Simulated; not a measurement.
# Na3BrO: response at fixed volumes

Aim: for Na3BrO, find the volume at zero pressure and see how it responds at chosen volumes.

Program: an electronic-structure code. Level of theory: DFT PBEsol, scalar-relativistic, plane waves, PAW. These are calculated values, not measurements.

### Step 1. The structure to begin with

The structure is cubic, space group Pm-3m (No. 221). The conventional cell has a = 4.840 Å, b = 4.840 Å, c = 4.840 Å, α = 90.00°, β = 90.00°, γ = 90.00°. Br (site symmetry m-3m) is surrounded by 12 Na at 3.42 Å. Around O (site symmetry m-3m) lie 6 Na at 2.42 Å. Around Na (site symmetry 4/mmm) lie 2 O at 2.42 Å and 4 Br at 3.42 Å and 8 Na at 3.42 Å.

Coordinates:

```cif
data_structure
_symmetry_space_group_name_H-M 'P 1'
_symmetry_Int_Tables_number 1
_cell_length_a 4.8400
_cell_length_b 4.8400
_cell_length_c 4.8400
_cell_angle_alpha 90.000
_cell_angle_beta 90.000
_cell_angle_gamma 90.000
_cell_volume 113.38
loop_
_atom_site_label
_atom_site_type_symbol
_atom_site_fract_x
_atom_site_fract_y
_atom_site_fract_z
_atom_site_occupancy
Br1 Br 0.00000 0.00000 0.00000 1
O1 O 0.50000 0.50000 0.50000 1
Na1 Na 0.50000 0.50000 0.00000 1
Na2 Na 0.50000 0.00000 0.50000 1
Na3 Na 0.00000 0.50000 0.50000 1
```

This is a trial structure built by rule; it need not be a known or stable form of this composition.

This is a trial structure, the antiperovskite prototype, and another one may lie lower.

### Step 2. Seeking zero pressure, try 1

Contents of input.yaml:

```yaml
crystal:
  lattice:
    - [4.84, 0.0, 0.0]
    - [0.0, 4.84, 0.0]
    - [0.0, 0.0, 4.84]
  atoms:
    - { symbol: Br, position: [0.0, 0.0, 0.0] }
    - { symbol: O, position: [0.5, 0.5, 0.5] }
    - { symbol: Na, position: [0.5, 0.5, 0.0] }
    - { symbol: Na, position: [0.5, 0.0, 0.5] }
    - { symbol: Na, position: [0.0, 0.5, 0.5] }
basis:
  ecutwfc: 420
kpoints:
  mp_grid: { grid: [4, 4, 4] }
hamiltonian:
  xc: pbesol
scf:
  occupations: { method: gaussian, width: 0.05 }
output:
  forces: true
  stress: true
  eigenvalues: true
```

Command:

```console
$ dft run input.yaml --threads 1 --pin off --max-ram 1228MiB --backend cpu --events-out ev --progress --plain --runs-dir out
```

The program printed, shortened:

```text
[...]
SCF converged after 8 iterations
Free energy (F): -7728.989050 eV
[...]
E sigma→0 (E₀):  -7728.989050 eV
Fermi energy:    2.931076 eV
[...]
--- Forces (eV/Å), atoms counted from 1 ---
  atom   1  Br    -0.00000000     0.00000000     0.00000000
  atom   2  O      0.00000000    -0.00000000     0.00000000
  atom   3  Na     0.00000000    -0.00000000    -0.00000000
  atom   4  Na     0.00000000    -0.00000000     0.00000000
  atom   5  Na     0.00000000     0.00000000    -0.00000000
[...]
--- Stress (GPa, compression-positive) ---
       -4.242966       0.000000       0.000000
       -0.000000      -4.242966       0.000000
        0.000000       0.000000      -4.242966
  P = ⅓ Tr σ = -4.2430 GPa (-42.430 kbar)
--- Band table (eV; the first three rows and the last of 10) ---
  k-point 0: bands = ["-48.1165", "-48.1099", "-48.1099", "-20.2700", "-20.2700", "-20.2700", "-20.2552", "-20.2552", "-20.2552", "-20.0701", "-20.0701", "-20.0701", "-12.1911", "-11.9513", "-0.2532", "-0.2532", "-0.2532", "2.2013", "2.2013", "2.2013", "3.6590", "6.9708", "6.9708", "10.8516"]
[...]
```

Wall time 3.6 s (1 thread of an Arm CPU, shared host); peak memory 0.32 GiB.

### Step 3. Seeking zero pressure, try 2

Edit input.yaml of step 2 so:

```diff
@@ -2,5 +2,5 @@
   lattice:
-    - [4.84, 0.0, 0.0]
-    - [0.0, 4.84, 0.0]
-    - [0.0, 0.0, 4.84]
+    - [4.782269824, 0.0, 0.0]
+    - [0.0, 4.782269824, 0.0]
+    - [0.0, 0.0, 4.782269824]
   atoms:
```

Command:

```console
$ dft run input.yaml --threads 1 --pin off --max-ram 1228MiB --backend cpu --events-out ev --progress --plain --runs-dir out
```

The program printed, shortened:

```text
[...]
SCF converged after 8 iterations
Free energy (F): -7729.088781 eV
[...]
E sigma→0 (E₀):  -7729.088781 eV
Fermi energy:    3.196725 eV
[...]
--- Forces (eV/Å), atoms counted from 1 ---
  atom   1  Br    -0.00000000     0.00000000    -0.00000000
  atom   2  O      0.00000000     0.00000000     0.00000000
  atom   3  Na     0.00000000     0.00000000     0.00000000
  atom   4  Na     0.00000000    -0.00000000     0.00000000
  atom   5  Na     0.00000000     0.00000000     0.00000000
[...]
--- Stress (GPa, compression-positive) ---
       -3.724001       0.000000       0.000000
        0.000000      -3.724001       0.000000
        0.000000       0.000000      -3.724001
  P = ⅓ Tr σ = -3.7240 GPa (-37.240 kbar)
--- Band table (eV; the first three rows and the last of 10) ---
  k-point 0: bands = ["-47.8063", "-47.7985", "-47.7985", "-19.9643", "-19.9643", "-19.9643", "-19.9468", "-19.9468", "-19.9468", "-19.7581", "-19.7581", "-19.7581", "-12.0238", "-11.7494", "-0.0706", "-0.0706", "-0.0706", "2.4270", "2.4270", "2.4270", "3.9647", "7.2254", "7.2254", "11.1539"]
[...]
```

Run time: 2.8 s. Hardware: 1 thread of an Arm CPU, shared host; peak memory 0.31 GiB.

### Step 4. Coarse point 3 of the search for the rest volume

Edit input.yaml of step 3 so:

```diff
@@ -2,5 +2,5 @@
   lattice:
-    - [4.782269824, 0.0, 0.0]
-    - [0.0, 4.782269824, 0.0]
-    - [0.0, 0.0, 4.782269824]
+    - [4.5308511474, 0.0, 0.0]
+    - [0.0, 4.5308511474, 0.0]
+    - [0.0, 0.0, 4.5308511474]
   atoms:
```

Command:

```console
$ dft run input.yaml --threads 1 --pin off --max-ram 1228MiB --backend cpu --events-out ev --progress --plain --runs-dir out
```

The program printed, shortened:

```text
[...]
SCF converged after 7 iterations
Free energy (F): -7729.297217 eV
[...]
E sigma→0 (E₀):  -7729.297217 eV
Fermi energy:    4.566861 eV
[...]
--- Forces (eV/Å), atoms counted from 1 ---
  atom   1  Br    -0.00000000     0.00000000     0.00000000
  atom   2  O      0.00000000    -0.00000000     0.00000000
  atom   3  Na     0.00000000    -0.00000000     0.00000000
  atom   4  Na     0.00000000    -0.00000000     0.00000000
  atom   5  Na     0.00000000    -0.00000000    -0.00000000
[...]
--- Stress (GPa, compression-positive) ---
        0.267059      -0.000000       0.000000
        0.000000       0.267059       0.000000
        0.000000       0.000000       0.267059
  P = ⅓ Tr σ = 0.2671 GPa (2.671 kbar)
--- Band table (eV; the first three rows and the last of 10) ---
  k-point 0: bands = ["-46.3198", "-46.3032", "-46.3032", "-18.5034", "-18.5034", "-18.5034", "-18.4662", "-18.4662", "-18.4662", "-18.2618", "-18.2618", "-18.2618", "-11.1780", "-10.7220", "0.8742", "0.8742", "0.8742", "3.5867", "3.5867", "3.5867", "5.5457", "8.4607", "8.4607", "12.6307"]
[...]
```

Wall time 2.6 s (1 thread of an Arm CPU, shared host); peak memory 0.3 GiB.

Symmetry fixes shape and atoms, so only the volume is sought, on a coarse mesh:

| try | volume (Å³/atom) | pressure (GPa) |
| --- | --- | --- |
| 1 | 22.676 | -4.24 |
| 2 | 21.874 | -3.72 |
| 3 | 18.602 | 0.27 |

### Step 5. Single point at 1.058 V0

Contents of input.yaml:

```yaml
crystal:
  lattice:
    - [4.6168, 0.0, 0.0]
    - [0.0, 4.6168, 0.0]
    - [0.0, 0.0, 4.6168]
  atoms:
    - { symbol: Br, position: [0.0, 0.0, 0.0] }
    - { symbol: O, position: [0.5, 0.5, 0.5] }
    - { symbol: Na, position: [0.5, 0.5, 0.0] }
    - { symbol: Na, position: [0.5, 0.0, 0.5] }
    - { symbol: Na, position: [0.0, 0.5, 0.5] }
basis:
  ecutwfc: 420
kpoints:
  mp_grid: { grid: [6, 6, 6] }
hamiltonian:
  xc: pbesol
scf:
  occupations: { method: gaussian, width: 0.02 }
output:
  forces: true
  stress: true
  eigenvalues: true
  write_density: true
  write_potential: true
  elf: true
  volumetric_format: npy
```

Command:

```console
$ dft run input.yaml --threads 1 --pin off --max-ram 1228MiB --backend cpu --events-out ev --progress --plain --runs-dir out
```

The program printed, shortened:

```text
Warning: RAYON_NUM_THREADS=1 ignored (pool sized by the plan → 1); use --threads N
[...]
Pseudopotentials: kind: paw
Pseudopotential: Br, paw, valence charge 7, recommended cutoff 420 eV (normal), Br.paw
Pseudopotential: O, paw, valence charge 6, recommended cutoff 420 eV (normal), O.paw
Pseudopotential: Na, paw, valence charge 9, recommended cutoff 420 eV (normal), Na.paw
Functional definition: PBEsol
[...]
Crystal: 5 atoms, lattice volume = 98.406 Å³
Basis set: ecut = 420 eV, 1935 PW (Γ), exchange–correlation on 64×64×64 points (8 copies of the dense FFT grid, shifted against one another)
Bands: 25, of which v1, the nominal top of the filled ones, is band 20 counted from 1 (19 counted from 0)
Symmetry: 48 space group operations
Space group: Pm-3m (ITA 221), of the structure as read, at distance tolerance 4.6e-5 Å
k-points: 20 of 216
[...]
SCF iter   1: F=—  HF=-7729.285912 eV  |F-HF|=—  |Δ(HF+E_count)|=         —  Δρ=6.18e-3  dr2=2.85e-2  ethr=1.77e-3  ⟨swp⟩=6.5  Hψ=2200  notcnv=0
[...]
SCF iter   7: F=-7729.275920 eV  HF=-7729.275921 eV  |F-HF|=5.42e-8  |Δ(HF+E_count)|=   2.92e-7  Δρ=6.91e-6  dr2=8.11e-8  ethr=2.50e-10  ⟨swp⟩=12.9  Hψ=3765  notcnv=0
[...]
SCF converged after 7 iterations
Free energy (F): -7729.275920 eV
[...]
E sigma→0 (E₀):  -7729.275920 eV
Fermi energy:    4.054393 eV
[...]
--- Forces (eV/Å), atoms counted from 1 ---
  atom   1  Br    -0.00000000     0.00000000     0.00000000
  atom   2  O      0.00000000     0.00000000    -0.00000000
  atom   3  Na     0.00000000    -0.00000000    -0.00000000
  atom   4  Na    -0.00000000    -0.00000000     0.00000000
  atom   5  Na     0.00000000     0.00000000    -0.00000000
[...]
--- Stress (GPa, compression-positive) ---
       -1.482891       0.000000       0.000000
        0.000000      -1.482891       0.000000
        0.000000       0.000000      -1.482891
  P = ⅓ Tr σ = -1.4829 GPa (-14.829 kbar)
--- Band table (eV; the first three rows and the last of 20) ---
[... band rows left out ...]
[...]
```

It took 6.1 s on 1 thread of an Arm CPU, shared host; peak memory 0.33 GiB.

Density in a lattice plane of the grid's cell (edges 4.62 and 4.62 Å, at 0.500 of the third edge), which holds O and Na.

Ten even steps from '0' (0.02 e/Å³) to '9' (20.72 e/Å³):
```
000000000036763000000000
000000000012321000000000
000000000000000000000000
000000000000000000000000
000000000000000000000000
000000000000000000000000
000000000000000000000000
321000000001110000000012
763000000012321000000036
984100000123332100000148
763000000012321000000036
321000000001110000000012
000000000000000000000000
000000000000000000000000
000000000000000000000000
000000000000000000000000
000000000000000000000000
000000000012321000000000
000000000036763000000000
000000000148984100000000
```
Columns run along the first of these edges and rows up along the second, over one cell in 24 and 20 even steps from the bottom left corner. Atoms in the plane (fractional): O at (0.50, 0.50), Na at (0.50, 0.00), Na at (0.00, 0.50).

ELF in the same plane.

Ten even steps from '0' (0.01) to '9' (0.82):
```
000000004765356740000000
000000002566666520000000
000000000134443100000000
000000000000000000000000
000000122222222222100000
210000246777777764200001
664100268999999986200146
677410269999999996201477
356620279997579997202665
136730279985258997203763
356620279997579997202665
677410269999999996201477
664100268999999986200146
210000246777777764200001
000000122222222222100000
000000000000000000000000
000000000134443100000000
000000002566666520000000
000000004765356740000000
000000015763136751000000
```
Columns run along the first of these edges and rows up along the second, over one cell in 24 and 20 even steps from the bottom left corner. Atoms in the plane (fractional): O at (0.50, 0.50), Na at (0.50, 0.00), Na at (0.00, 0.50).

Both are smooth fields of the valence electrons: close to the nuclei they are not physical.

Maxima of ELF outside the ion cores: 0.88 in the shell around Br, 0.9 Å from Br; 0.83 in the shell around O, 0.6 Å from O.

### Step 6. Variant: occupations.method tetrahedron_uncorrected, width left out

Edit input.yaml of step 5 so:

```diff
@@ -18,10 +18,6 @@
 scf:
-  occupations: { method: gaussian, width: 0.02 }
+  occupations: { method: tetrahedron_uncorrected }
 output:
   forces: true
+  eigenvalues: true
   stress: true
-  eigenvalues: true
-  write_density: true
-  write_potential: true
-  elf: true
-  volumetric_format: npy
```

Command:

```console
$ dft run input.yaml --threads 1 --pin off --max-ram 1228MiB --backend cpu --events-out ev --progress --plain --runs-dir out
```

The program printed, shortened:

```text
Warning: RAYON_NUM_THREADS=1 ignored (pool sized by the plan → 1); use --threads N
[...]
[... 5 set-up lines as earlier in the session ...]
[...]
Crystal: 5 atoms, lattice volume = 98.406 Å³
Basis set: ecut = 420 eV, 1935 PW (Γ), exchange–correlation on 64×64×64 points (8 copies of the dense FFT grid, shifted against one another)
Bands: 25, of which v1, the nominal top of the filled ones, is band 20 counted from 1 (19 counted from 0)
[... 2 set-up lines as earlier in the session ...]
k-points: 20 of 216
[...]
SCF iter   1: F=—  HF=-7729.285887 eV  |F-HF|=—  |Δ(HF+E_count)|=         —  Δρ=6.18e-3  dr2=2.85e-2  ethr=1.77e-3  ⟨swp⟩=6.7  Hψ=2218  notcnv=0
[...]
SCF iter   7: F=-7729.275920 eV  HF=-7729.275921 eV  |F-HF|=5.37e-8  |Δ(HF+E_count)|=   2.93e-7  Δρ=6.88e-6  dr2=8.06e-8  ethr=2.50e-10  ⟨swp⟩=7.0  Hψ=2130  notcnv=0
[...]
SCF converged after 7 iterations
Free energy (F): -7729.275920 eV
[...]
E sigma→0 (E₀):  -7729.275920 eV
Fermi energy:    3.153853 eV
[...]
--- Forces (eV/Å), atoms counted from 1 ---
  atom   1  Br    -0.00000000     0.00000000    -0.00000000
  atom   2  O      0.00000000    -0.00000000    -0.00000000
  atom   3  Na     0.00000000    -0.00000000    -0.00000000
  atom   4  Na     0.00000000    -0.00000000    -0.00000000
  atom   5  Na     0.00000000     0.00000000     0.00000000
[...]
--- Stress (GPa, compression-positive) ---
       -1.482893       0.000000       0.000000
        0.000000      -1.482893       0.000000
        0.000000       0.000000      -1.482893
  P = ⅓ Tr σ = -1.4829 GPa (-14.829 kbar)
--- Band table (eV; the first three rows and the last of 20) ---
[... band rows left out ...]
[...]
```

Wall time 4.4 s (1 thread of an Arm CPU, shared host); peak memory 0.33 GiB.

| run | ending | energy change | pressure (GPa) | gap (eV) | force (eV/Å) | cycles | time |
| --- | --- | --- | --- | --- | --- | --- | --- |
| step 5 | converged | 0 | -1.5 | 1.80 | 0.00 | 7 | 6.1 s |
| variant | converged | 0.0 meV/atom (σ→0) | -1.5 | 1.80 | 0.00 | 7 | 4.4 s |

The changed input (smearing) leaves the energy the same to the digits printed.

(Continued in part 2 of 2.)
